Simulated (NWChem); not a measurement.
hexafluorobenzene (C₆F₆); SMILES Fc1c(F)c(F)c(F)c(F)c1F

Results from NWChem. Pople sets run with spherical d functions. STO-3G and 3-21G are far too small for this property and stand as cheap habits. The geometry was optimised at B3LYP/6-31G* (spherical d). No frequency run checked for a minimum. B3LYP is NWChem's, with the RPA form of VWN correlation. Field at 589 nm.

```csv
level,isotropic polarisability (bohr³),anisotropy (bohr³)
B3LYP/STO-3G,44.2,55.6
B3LYP/6-31G*,61.6,51.6
B3LYP/def2-SVP,?,?
```

Task: Complete the blanks.

Result: 
- B3LYP/def2-SVP, isotropic polarisability (bohr³): 62.1
- B3LYP/def2-SVP, anisotropy (bohr³): 46.7
